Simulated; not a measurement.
# Ge3Se: which structure is lowest

Aim: relax 2 candidate structures of Ge3Se by the same steps and rank them by energy.

Method: DFT PBE, scalar-relativistic, plane waves, PAW.

## Step 1: The structure to begin with

The structure is tetragonal, space group I4/mmm (No. 139). The conventional cell has a = 4.148 Å, b = 4.148 Å, c = 9.265 Å, α = 90.00°, β = 90.00°, γ = 90.00°. Ge (site symmetry 4/mmm) has 4 Se at 2.93 Å and 8 Ge at 3.11 Å as nearest neighbours. Ge (site symmetry -4m2) is surrounded by 8 Ge at 2.93 to 3.11 Å and 4 Se at 3.11 Å. Around Se (site symmetry 4/mmm) lie 12 Ge at 2.93 to 3.11 Å.

As a file:

```cif
data_structure
_symmetry_space_group_name_H-M 'I4/mmm'
_symmetry_Int_Tables_number 139
_cell_length_a 4.1476
_cell_length_b 4.1476
_cell_length_c 9.2647
_cell_angle_alpha 90.000
_cell_angle_beta 90.000
_cell_angle_gamma 90.000
_cell_volume 159.37
loop_
_atom_site_label
_atom_site_type_symbol
_atom_site_symmetry_multiplicity
_atom_site_Wyckoff_symbol
_atom_site_fract_x
_atom_site_fract_y
_atom_site_fract_z
_atom_site_occupancy
Ge1 Ge 2 b 0.50000 0.50000 0.00000 1
Ge2 Ge 4 d 0.50000 0.00000 0.25000 1
Se1 Se 2 a 0.00000 0.00000 0.00000 1
```

This is candidate A: TiAl3 (D0_22) type (I4/mmm, No. 139).

## Step 2: Probe: one point at the start (candidate A)

File input.yaml:

```yaml
crystal:
  lattice:
    - [-2.0737759376, 2.0737759376, 4.6323306659]
    - [2.0737759376, -2.0737759376, 4.6323306659]
    - [2.0737759376, 2.0737759376, -4.6323306659]
  atoms:
    - { symbol: Ge, position: [0.5, 0.5, 0.0] }
    - { symbol: Ge, position: [0.25, 0.75, 0.5] }
    - { symbol: Ge, position: [0.75, 0.25, 0.5] }
    - { symbol: Se, position: [0.0, 0.0, 0.0] }
basis:
  ecutwfc: 420
kpoints:
  mp_grid: { grid: [6, 6, 6] }
hamiltonian:
  xc: pbe
scf:
  occupations: { method: gaussian, width: 0.1 }
  lower_state_search: "off"
output:
  forces: true
  stress: true
  eigenvalues: true
```

Launch:

```console
$ dft run input.yaml --threads 1 --pin off --max-ram 2560MiB --backend cpu --events-out ev --progress --plain --runs-dir out
```

Log, cut to the lines that bear on the results:

```text
[...]
SCF converged after 8 iterations
Free energy (F): -18352.757141 eV
[...]
E sigma→0 (E₀):  -18352.750148 eV
Entropy (-TS):   -0.013985 eV (-3.496 meV/atom)
Fermi energy:    10.883899 eV
[...]
--- Forces (eV/Å), atoms counted from 1 ---
  atom   1  Ge    -0.00000000     0.00000000     0.00000000
  atom   2  Ge     0.00000000     0.00000000     0.00000000
  atom   3  Ge     0.00000000    -0.00000000     0.00000000
  atom   4  Se    -0.00000000     0.00000000     0.00000000
[...]
--- Stress (GPa, compression-positive) ---
        1.114144       0.000000       0.000000
        0.000000       1.114144      -0.000000
       -0.000000       0.000000       1.395679
  P = ⅓ Tr σ = 1.2080 GPa (12.080 kbar)
--- Band table (eV; the first three rows and the last of 30) ---
[...]
```

Wall time 5.3 s (1 thread of Intel Xeon Platinum 8259CL at 2.50GHz (Skylake/Cascade Lake), shared host); peak memory 0.46 GiB.

The probe gives pressure 1.2 GPa, largest force 0.00 eV/Å, gap on this mesh none (metal). By this gap the next run takes a mesh of 16×16×16.

## Step 3: The relaxation (candidate A)

input.yaml, as its differences from that of step 2:

```diff
@@ -13,3 +13,3 @@
 kpoints:
-  mp_grid: { grid: [6, 6, 6] }
+  mp_grid: { grid: [16, 16, 16] }
 hamiltonian:
@@ -18,3 +18,2 @@
   occupations: { method: gaussian, width: 0.1 }
-  lower_state_search: "off"
 output:
@@ -23 +22,6 @@
   eigenvalues: true
+relax:
+  adjacent_minimum: "off"
+  f_tol: 0.01
+  max_steps: 80
+  cell: { stress_tol: 0.05 }
```

Launch:

```console
$ dft run input.yaml --threads 1 --pin off --max-ram 2560MiB --backend cpu --events-out ev --progress --plain --runs-dir out
```

Log:

```text
Warning: RAYON_NUM_THREADS=1 ignored (pool sized by the plan → 1); use --threads N
Engine: dft, x86_64-unknown-linux-gnu
Pseudopotentials: kind: paw
Pseudopotential: Ge, paw, valence charge 14, recommended cutoff 420 eV (normal), Ge.paw
Pseudopotential: Se, paw, valence charge 16, recommended cutoff 420 eV (normal), Se.paw
Functional definition: PBE
  parameter kappa = 0.804
  parameter beta = 0.06672455060314922
  exchange = pbe_x(kappa = kappa, mu = beta*pi^2/3)
  correlation = pbe_c(beta = beta)
Crystal: 4 atoms, lattice volume = 79.686 Å³
Basis set: ecut = 420 eV, 1555 PW (Γ), exchange–correlation on 80×80×80 points (8 copies of the dense FFT grid, shifted against one another)
Bands: 35, of which v1, the nominal top of the filled ones, is band 29 counted from 1 (28 counted from 0)
Symmetry: 16 space group operations
Space group: I4/mmm (ITA 139), of the structure as read, at distance tolerance 4.3e-5 Å
k-points: 349 of 4096
Non-local potential: Ge, projectors of the file, l = 0: 2, l = 1: 2, l = 2: 3, l = 3: 1
Non-local potential: Se, projectors of the file, l = 0: 2, l = 1: 2, l = 2: 3, l = 3: 1
PAW form: soft (Blöchl's): semilocal exchange-correlation on the pseudo side does not see the compensation charge
PAW one-centre angular grid: Ge, 590 points (default); XC on 64 Gauss nodes
PAW one-centre angular grid: Se, 590 points (default); XC on 64 Gauss nodes
Initial density: superposition of atomic densities (neutral atoms: chi_scale 0, normalization atom), corrected by the library's trained network
Initial wavefunctions: pseudopotential atomic-orbital guess
Functional: x = pbe(κ = 0.804, μ = 0.2195149727645171), c = pbe(β = 0.06672455060314922)
SCF iter   1: F=—  HF=-18352.796775 eV  |F-HF|=—  |Δ(HF+E_count)|=         —  Δρ=1.18e-3  dr2=1.32e-3  ethr=1.77e-3  ⟨swp⟩=5.4  Hψ=43944  notcnv=0  defer=1
preconditioner: auto → Kerker (q_TF=auto, 2.588 Å⁻¹)  [metal: Δε(μ)=0.015 eV  Ē_g=20.417 eV  σ=0.100 eV  W_gap=0.08  n_scr=30 (ndim 8)  ℏωp=28.8 eV  f_vac=0.000  D(μ)=1.78/eV (n_scr^D=10)]
SCF iter   2: F=—  HF=-18352.795670 eV  |F-HF|=—  |Δ(HF+E_count)|=   1.11e-3  Δρ=8.46e-4  dr2=6.19e-4  ethr=2.27e-6  ⟨swp⟩=2.0  Hψ=21469  notcnv=0  defer=5
SCF iter   3: F=—  HF=-18352.795717 eV  |F-HF|=—  |Δ(HF+E_count)|=   4.71e-5  Δρ=3.44e-4  dr2=1.18e-4  ethr=1.07e-6  ⟨swp⟩=2.0  Hψ=19921  notcnv=0  defer=5
SCF iter   4: F=—  HF=-18352.795658 eV  |F-HF|=—  |Δ(HF+E_count)|=   5.92e-5  Δρ=1.76e-4  dr2=1.13e-5  ethr=2.04e-7  ⟨swp⟩=2.0  Hψ=20212  notcnv=0  defer=5
SCF iter   5: F=—  HF=-18352.795659 eV  |F-HF|=—  |Δ(HF+E_count)|=   1.03e-6  Δρ=6.38e-5  dr2=1.73e-6  ethr=1.94e-8  ⟨swp⟩=2.0  Hψ=20979  notcnv=0  defer=5
SCF iter   6: F=—  HF=-18352.795657 eV  |F-HF|=—  |Δ(HF+E_count)|=   2.08e-6  Δρ=3.81e-5  dr2=5.21e-7  ethr=2.98e-9  ⟨swp⟩=2.0  Hψ=21553  notcnv=0  defer=5
SCF iter   7: F=-18352.795656 eV  HF=-18352.795656 eV  |F-HF|=1.32e-7  |Δ(HF+E_count)|=   6.44e-7  Δρ=1.40e-5  dr2=7.57e-8  ethr=1.72e-10  ⟨swp⟩=5.6  Hψ=56838  notcnv=0
SCF 1 converged in 7 iterations: F = -18352.795656 eV  dr2 = 7.57e-8
relax step   1: F+E_penalty+E_count = -18352.79565578 eV  Δ(F+E_penalty+E_count) = +0.000e0 eV  max|allowed force component| = 1.561e-17 eV/Å  Δτ_max = 0.0000 Å  P = +1.330 GPa  Ω = 79.686 Å³  (7 SCF iters, dr2 threshold 1.00e-7 eV, accepted)
Crystal: 4 atoms, lattice volume = 82.443 Å³
Basis set: ecut = 420 eV, 1629 PW (Γ), exchange–correlation on 80×80×80 points (8 copies of the dense FFT grid, shifted against one another)
Initial density: handed on by an earlier stage of this run
Initial wavefunctions: those handed on with the density
iter 1 solved again at ethr=2.10e-5 eV; its pass at ethr=3.10e-3 eV (dr2=1.22e-2 eV) is discarded
SCF iter   1: F=—  HF=-18352.848729 eV  |F-HF|=—  |Δ(HF+E_count)|=         —  Δρ=2.65e-3  dr2=1.23e-2  ethr=2.10e-5  ⟨swp⟩=1.0  Hψ=65071  notcnv=0
preconditioner: auto → Kerker (q_TF=auto, 2.573 Å⁻¹)  [metal: Δε(μ)=0.001 eV  Ē_g=20.306 eV  σ=0.100 eV  W_gap=0.01  n_scr=30 (ndim 8)  ℏωp=28.3 eV  f_vac=0.000  D(μ)=1.53/eV (n_scr^D=10)]
SCF iter   2: F=—  HF=-18352.846508 eV  |F-HF|=—  |Δ(HF+E_count)|=   2.22e-3  Δρ=1.40e-3  dr2=3.49e-3  ethr=2.10e-5  ⟨swp⟩=1.3  Hψ=12335  notcnv=0
SCF iter   3: F=—  HF=-18352.845649 eV  |F-HF|=—  |Δ(HF+E_count)|=   8.58e-4  Δρ=4.32e-4  dr2=2.48e-4  ethr=6.02e-6  ⟨swp⟩=2.0  Hψ=21788  notcnv=0
SCF iter   4: F=—  HF=-18352.845548 eV  |F-HF|=—  |Δ(HF+E_count)|=   1.01e-4  Δρ=2.05e-4  dr2=3.43e-5  ethr=4.27e-7  ⟨swp⟩=2.0  Hψ=22355  notcnv=0
SCF iter   5: F=—  HF=-18352.845547 eV  |F-HF|=—  |Δ(HF+E_count)|=   1.25e-6  Δρ=4.40e-5  dr2=1.94e-6  ethr=5.92e-8  ⟨swp⟩=2.7  Hψ=22624  notcnv=0
SCF iter   6: F=—  HF=-18352.845547 eV  |F-HF|=—  |Δ(HF+E_count)|=   4.47e-7  Δρ=2.52e-5  dr2=4.73e-7  ethr=6.90e-10  ⟨swp⟩=5.5  Hψ=52910  notcnv=0
SCF iter   7: F=-18352.845547 eV  HF=-18352.845546 eV  |F-HF|=4.09e-9  |Δ(HF+E_count)|=   1.52e-7  Δρ=5.97e-6  dr2=3.25e-8  ethr=6.90e-10  ⟨swp⟩=4.0  Hψ=43047  notcnv=0
SCF 2 converged in 7 iterations: F = -18352.845547 eV  dr2 = 3.25e-8
relax step   2: F+E_penalty+E_count = -18352.84554650 eV  Δ(F+E_penalty+E_count) = -4.989e-2 eV  max|allowed force component| = 1.041e-17 eV/Å  Δτ_max = 0.0000 Å  P = -0.669 GPa  Ω = 82.443 Å³  energy of the carried Pulay correction = -4.197e-4 eV  (7 SCF iters, dr2 threshold 4.00e-7 eV, accepted)
Crystal: 4 atoms, lattice volume = 81.890 Å³
Basis set: ecut = 420 eV, 1637 PW (Γ), exchange–correlation on 80×80×80 points (8 copies of the dense FFT grid, shifted against one another)
iter 1 solved again at ethr=2.89e-5 eV; its pass at ethr=3.10e-3 eV (dr2=1.67e-2 eV) is discarded
SCF iter   1: F=—  HF=-18352.885175 eV  |F-HF|=—  |Δ(HF+E_count)|=         —  Δρ=2.97e-3  dr2=1.72e-2  ethr=2.89e-5  ⟨swp⟩=2.0  Hψ=68917  notcnv=0
preconditioner: auto → Kerker (q_TF=auto, 2.576 Å⁻¹)  [metal: Δε(μ)=0.002 eV  Ē_g=20.410 eV  σ=0.100 eV  W_gap=0.01  n_scr=32 (ndim 8)  ℏωp=28.4 eV  f_vac=0.000  D(μ)=2.09/eV (n_scr^D=10)]
SCF iter   2: F=—  HF=-18352.883054 eV  |F-HF|=—  |Δ(HF+E_count)|=   2.12e-3  Δρ=1.92e-3  dr2=7.65e-3  ethr=2.89e-5  ⟨swp⟩=1.0  Hψ=12220  notcnv=0
SCF iter   3: F=—  HF=-18352.881417 eV  |F-HF|=—  |Δ(HF+E_count)|=   1.64e-3  Δρ=3.19e-4  dr2=8.52e-5  ethr=1.32e-5  ⟨swp⟩=2.0  Hψ=14600  notcnv=0
SCF iter   4: F=—  HF=-18352.881374 eV  |F-HF|=—  |Δ(HF+E_count)|=   4.22e-5  Δρ=1.94e-4  dr2=3.57e-5  ethr=1.47e-7  ⟨swp⟩=2.0  Hψ=22398  notcnv=0
SCF iter   5: F=—  HF=-18352.881373 eV  |F-HF|=—  |Δ(HF+E_count)|=   1.14e-6  Δρ=8.14e-5  dr2=9.17e-6  ethr=6.15e-8  ⟨swp⟩=2.0  Hψ=20531  notcnv=0
SCF iter   6: F=—  HF=-18352.881372 eV  |F-HF|=—  |Δ(HF+E_count)|=   7.65e-7  Δρ=2.99e-5  dr2=1.47e-6  ethr=1.58e-8  ⟨swp⟩=2.0  Hψ=20490  notcnv=0
SCF iter   7: F=-18352.881372 eV  HF=-18352.881372 eV  |F-HF|=1.36e-8  |Δ(HF+E_count)|=   5.56e-7  Δρ=1.24e-5  dr2=1.46e-7  ethr=6.90e-10  ⟨swp⟩=6.4  Hψ=57708  notcnv=0
SCF 3 converged in 7 iterations: F = -18352.881372 eV  dr2 = 1.46e-7
relax step   3: F+E_penalty+E_count = -18352.88137185 eV  Δ(F+E_penalty+E_count) = -3.583e-2 eV  max|allowed force component| = 1.561e-17 eV/Å  Δτ_max = 0.0000 Å  P = +0.128 GPa  Ω = 81.890 Å³  energy of the carried Pulay correction = -3.009e-4 eV  (7 SCF iters, dr2 threshold 4.00e-7 eV, accepted)
[... from here on, the SCF cycles and remarks between the steps are left out ...]
relax step   4: F+E_penalty+E_count = -18352.88219687 eV  Δ(F+E_penalty+E_count) = -8.250e-4 eV  max|allowed force component| = 8.674e-18 eV/Å  Δτ_max = 0.0000 Å  P = +0.051 GPa  Ω = 82.093 Å³  energy of the carried Pulay correction = -3.286e-4 eV  (5 SCF iters, dr2 threshold 2.79e-7 eV, accepted)
relax step   5: F+E_penalty+E_count = -18352.88260779 eV  Δ(F+E_penalty+E_count) = -4.109e-4 eV  max|allowed force component| = 6.939e-18 eV/Å  Δτ_max = 0.0000 Å  P = +0.013 GPa  Ω = 82.268 Å³  energy of the carried Pulay correction = -3.511e-4 eV  (6 SCF iters, dr2 threshold 6.62e-8 eV, accepted)
relax step   6: F+E_penalty+E_count = -18352.88282882 eV  Δ(F+E_penalty+E_count) = -2.210e-4 eV  max|allowed force component| = 8.674e-18 eV/Å  Δτ_max = 0.0000 Å  P = -0.024 GPa  Ω = 82.478 Å³  energy of the carried Pulay correction = -3.778e-4 eV  (7 SCF iters, dr2 threshold 1.11e-8 eV, accepted)
relax step   7: F+E_penalty+E_count = -18352.88705096 eV  Δ(F+E_penalty+E_count) = -4.222e-3 eV  max|allowed force component| = 6.939e-18 eV/Å  Δτ_max = 0.0000 Å  P = +0.095 GPa  Ω = 82.478 Å³  stress off target by 3.01e-1 GPa  SCF on the basis re-selected at this cell (its energy is not comparable with the rows above)  (8 SCF iters)
relax step   8: F+E_penalty+E_count = -18352.88706646 eV  Δ(F+E_penalty+E_count) = -1.549e-5 eV  max|allowed force component| = 1.388e-17 eV/Å  Δτ_max = 0.0000 Å  P = +0.102 GPa  Ω = 82.471 Å³  energy of the carried Pulay correction = +1.127e-6 eV  (2 SCF iters, dr2 threshold 2.27e-7 eV, accepted)
relax step   9: F+E_penalty+E_count = -18352.88144837 eV  Δ(F+E_penalty+E_count) = +5.618e-3 eV  max|allowed force component| = 1.735e-17 eV/Å  Δτ_max = 0.0000 Å  P = +0.184 GPa  Ω = 83.323 Å³  energy of the carried Pulay correction = -1.275e-4 eV  (7 SCF iters, dr2 threshold 2.34e-7 eV, rejected (line search))
relax step  10: F+E_penalty+E_count = -18352.88792278 eV  Δ(F+E_penalty+E_count) = -8.563e-4 eV  max|allowed force component| = 1.128e-17 eV/Å  Δτ_max = 0.0000 Å  P = +0.064 GPa  Ω = 82.920 Å³  energy of the carried Pulay correction = -6.511e-5 eV  (10 SCF iters, accepted)
relax step  11: F+E_penalty+E_count = -18352.88821458 eV  Δ(F+E_penalty+E_count) = -2.918e-4 eV  max|allowed force component| = 2.776e-17 eV/Å  Δτ_max = 0.0000 Å  P = -0.008 GPa  Ω = 82.860 Å³  energy of the carried Pulay correction = -5.681e-5 eV  (5 SCF iters, dr2 threshold 5.11e-8 eV, accepted)
iter 1 solved again at ethr=8.49e-8 eV; its pass at ethr=3.10e-3 eV (dr2=4.92e-5 eV) is discarded
SCF iter   1: F=—  HF=-18352.885891 eV  |F-HF|=—  |Δ(HF+E_count)|=         —  Δρ=6.78e-4  dr2=8.00e-6  ethr=8.49e-8  ⟨swp⟩=3.0  Hψ=68254  notcnv=0
preconditioner: auto → Kerker (q_TF=auto, 2.571 Å⁻¹)  [metal: Δε(μ)=0.007 eV  Ē_g=20.413 eV  σ=0.100 eV  W_gap=0.04  n_scr=32 (ndim 8)  ℏωp=28.3 eV  f_vac=0.000  D(μ)=1.87/eV (n_scr^D=10)]
SCF iter   2: F=—  HF=-18352.887657 eV  |F-HF|=—  |Δ(HF+E_count)|=   1.77e-3  Δρ=3.44e-4  dr2=2.04e-6  ethr=1.38e-8  ⟨swp⟩=2.0  Hψ=13982  notcnv=0
SCF iter   3: F=—  HF=-18352.888265 eV  |F-HF|=—  |Δ(HF+E_count)|=   6.08e-4  Δρ=6.08e-6  dr2=1.53e-8  ethr=3.52e-9  ⟨swp⟩=1.6  Hψ=12829  notcnv=0
SCF iter   4: F=—  HF=-18352.888265 eV  |F-HF|=—  |Δ(HF+E_count)|=   1.33e-7  Δρ=1.52e-6  dr2=3.52e-9  ethr=2.64e-11  ⟨swp⟩=2.0  Hψ=22305  notcnv=0
SCF iter   5: F=—  HF=-18352.888265 eV  |F-HF|=—  |Δ(HF+E_count)|=  3.64e-12  Δρ=8.38e-7  dr2=1.25e-9  ethr=6.07e-12  ⟨swp⟩=1.0  Hψ=12215  notcnv=0
SCF iter   6: F=—  HF=-18352.888265 eV  |F-HF|=—  |Δ(HF+E_count)|=  2.18e-11  Δρ=2.14e-7  dr2=4.65e-11  ethr=2.15e-12  ⟨swp⟩=2.0  Hψ=20449  notcnv=0
SCF iter   7: F=-18352.888265 eV  HF=-18352.888265 eV  |F-HF|=7.28e-12  |Δ(HF+E_count)|=  1.82e-11  Δρ=8.95e-8  dr2=7.26e-12  ethr=1.00e-12  ⟨swp⟩=4.0  Hψ=39858  notcnv=0
SCF 12 converged in 7 iterations: F = -18352.888265 eV  dr2 = 7.26e-12
relax step  12: F+E_penalty+E_count = -18352.88826500 eV  Δ(F+E_penalty+E_count) = -5.042e-5 eV  max|allowed force component| = 2.776e-17 eV/Å  Δτ_max = 0.0000 Å  P = -0.009 GPa  Ω = 82.860 Å³  stress off target by 3.13e-2 GPa  SCF on the basis re-selected at this cell (its energy is not comparable with the rows above)  (7 SCF iters)
basis re-selected at this cell: Δ(F+E_penalty+E_count) = -5.042e-5 eV, ΔP = -0.002 GPa vs the last step (what re-selecting the basis moved, of the pressure what is left beyond the Pulay correction that the steps carried, after the strain that the cell walked since its last selection, with what the two solves' SCF thresholds leave and, on support functions, any second-order correction that the steps lacked; it is no measure of the basis error at this ecutwfc). This SCF's stress stands 3.13e-2 GPa from its target on what of the cell is left free (relax.cell.stress_tol is 5.00e-2 GPa) and its largest allowed force component is 2.78e-17 eV/Å (relax.f_tol is 1.00e-2 eV/Å): within both
SCF converged after 7 iterations
Free energy (F): -18352.888265 eV
Harris-Foulkes:  -18352.888265 eV  (|F-HF|=7.28e-12)
Internal energy: -18352.878892 eV  (E = F + TS)
E sigma→0 (E₀):  -18352.883578 eV
Entropy (-TS):   -0.009373 eV (-2.343 meV/atom)
Fermi energy:    10.240489 eV
--- Per-component energies (eV) ---
  E_band       = -739.349715
  E_kinetic    = 445.657159
  E_local      = -8760.576203  (includes V_loc(G=0)·N_el)
  E_nonlocal   = 647.860848
  E_hartree    = 3956.561562
  E_xc         = -329.684751
  E_vxc        = -289.831930  (∫ρ·V_xc dr)
  E_paw        = -7957.638495  (= ΣΔE_a)
  E_vpaw       = -695.583104  (= ΣTr[D̂ρ^β])
  E_aug_tail   = 0.000327  (compensation charges beyond the density's cutoff)
  E_ewald      = -6355.059338
  E_smearing   = -0.009373  (= −TS)
  E_closure    = 0.000000  (closes the sum)
  Σ components = -18352.888265   (vs F -18352.888265, Δ=0.00e0)
--- Forces (eV/Å), atoms counted from 1 ---
  atom   1  Ge     0.00000000     0.00000000     0.00000000
  atom   2  Ge    -0.00000000     0.00000000    -0.00000000
  atom   3  Ge     0.00000000     0.00000000     0.00000000
  atom   4  Se     0.00000000     0.00000000    -0.00000000
  max |Σ_I F_I| component: 4.16e-17 eV/Å
--- Stress (GPa, compression-positive) ---
       -0.029774       0.000000       0.000000
        0.000000      -0.029774       0.000000
       -0.000000      -0.000000       0.031331
  P = ⅓ Tr σ = -0.0094 GPa (-0.094 kbar)
--- Band table (eV; the first three rows and the last of 349) ---
  k-point 0: bands = ["-38.0575", "-38.0566", "-38.0562", "-38.0551", "-38.0551", "-14.7841", "-14.7834", "-14.7544", "-14.7544", "-14.7502", "-14.6578", "-14.6526", "-14.6121", "-14.6121", "-14.5879", "-14.5734", "-14.5636", "-14.5636", "-14.4812", "-14.4249", "-4.3167", "0.0115", "3.8945", "4.4435", "6.2084", "6.6609", "6.6609", "8.5186", "8.5186", "10.1792", "11.3233", "14.2613", "14.2613", "15.1145", "17.7121"]
  k-point 1: bands = ["-38.0575", "-38.0566", "-38.0562", "-38.0551", "-38.0551", "-14.7838", "-14.7837", "-14.7545", "-14.7544", "-14.7501", "-14.6567", "-14.6479", "-14.6124", "-14.6102", "-14.5856", "-14.5748", "-14.5658", "-14.5635", "-14.4829", "-14.4295", "-4.2666", "0.0470", "3.6511", "4.5132", "5.7805", "6.4904", "7.0726", "8.1331", "9.0955", "10.5566", "11.5239", "13.4135", "14.3522", "15.1262", "16.8837"]
  k-point 2: bands = ["-38.0576", "-38.0565", "-38.0561", "-38.0551", "-38.0551", "-14.7844", "-14.7829", "-14.7547", "-14.7546", "-14.7497", "-14.6554", "-14.6325", "-14.6130", "-14.6045", "-14.5793", "-14.5789", "-14.5719", "-14.5631", "-14.4878", "-14.4420", "-4.1204", "0.1442", "3.2053", "4.7193", "5.0200", "6.0736", "7.4462", "8.0016", "10.3007", "11.1687", "11.8348", "11.9903", "14.6220", "15.1322", "15.3027"]
  k-point 348: bands = ["-38.0575", "-38.0566", "-38.0562", "-38.0551", "-38.0551", "-14.7851", "-14.7832", "-14.7571", "-14.7571", "-14.7514", "-14.6574", "-14.6529", "-14.6083", "-14.6083", "-14.5866", "-14.5725", "-14.5646", "-14.5646", "-14.4812", "-14.4249", "-4.0134", "-1.0769", "3.3241", "6.0527", "6.1585", "6.1585", "8.3023", "9.6847", "9.6847", "9.8858", "11.9369", "13.0759", "14.8161", "14.8470", "14.8470"]
--- Relaxed structure (10 steps of the walk, 9 accepted, 2 SCFs on fresh bases) ---
  F+E_penalty+E_count = -18352.88826500 eV   max|allowed force component| = 2.776e-17 eV/Å   (the final SCF, on the basis selected at the relaxed cell)
  cell:  # Å, volume = 82.8595 Å³
    - [-1.9896857332868574, 1.9896857332868572, 5.232550370614451]
    - [1.9896857332868574, -1.9896857332868572, 5.232550370614451]
    - [1.9896857332868574, 1.9896857332868572, -5.232550370614451]
  atoms:
    - { symbol: Ge, position: [0.5, 0.5, 3.008181688463794e-34] }
    - { symbol: Ge, position: [0.25, 0.75, 0.5] }
    - { symbol: Ge, position: [0.75, 0.25, 0.5] }
    - { symbol: Se, position: [8.019393485574282e-34, -1.7900727488217548e-34, 5.398108637862908e-34] }
```

Wall time 14 min (1 thread of Intel Xeon Platinum 8259CL at 2.50GHz (Skylake/Cascade Lake), shared host); peak memory 1 GiB.

Step by step:

```csv
step,energy from step 1 (eV/cell),largest force component (eV/Å),pressure (GPa),volume (Å³)
1,0.0000,0.0000,1.33,79.69
2,-0.0499,0.0000,-0.67,82.44
3,-0.0857,0.0000,0.13,81.89
4,-0.0865,0.0000,0.05,82.09
5,-0.0870,0.0000,0.01,82.27
6,-0.0872,0.0000,-0.02,82.48
7,-0.0914,0.0000,0.09,82.48
8,-0.0914,0.0000,0.10,82.47
9,-0.0858,0.0000,0.18,83.32
10,-0.0923,0.0000,0.06,82.92
11,-0.0926,0.0000,-0.01,82.86
12,-0.0926,0.0000,-0.01,82.86
```

Step 1 is the start. Steps 7, 12 each repeat the geometry before them on a plane-wave basis chosen anew, so the energy can jump there without any move. Step 9 was tried and not accepted.

Lengths and angles in the start's conventional setting:

|  | before | after | change |
| --- | --- | --- | --- |
| a (Å) | 4.148 | 3.979 | -4.1 % |
| b (Å) | 4.148 | 3.979 | -4.1 % |
| c (Å) | 9.265 | 10.465 | +13.0 % |
| volume (Å³/atom) | 19.92 | 20.71 | +4.0 % |
| shortest distance (Å) | 2.933 | 2.814 | -4.1 % |
| space group (0.01 Å) | I4/mmm | I4/mmm | same |

The run keeps the 16 symmetry operations of the start, so it could not have lowered the symmetry.

(Part 1 of 3 ends here.)
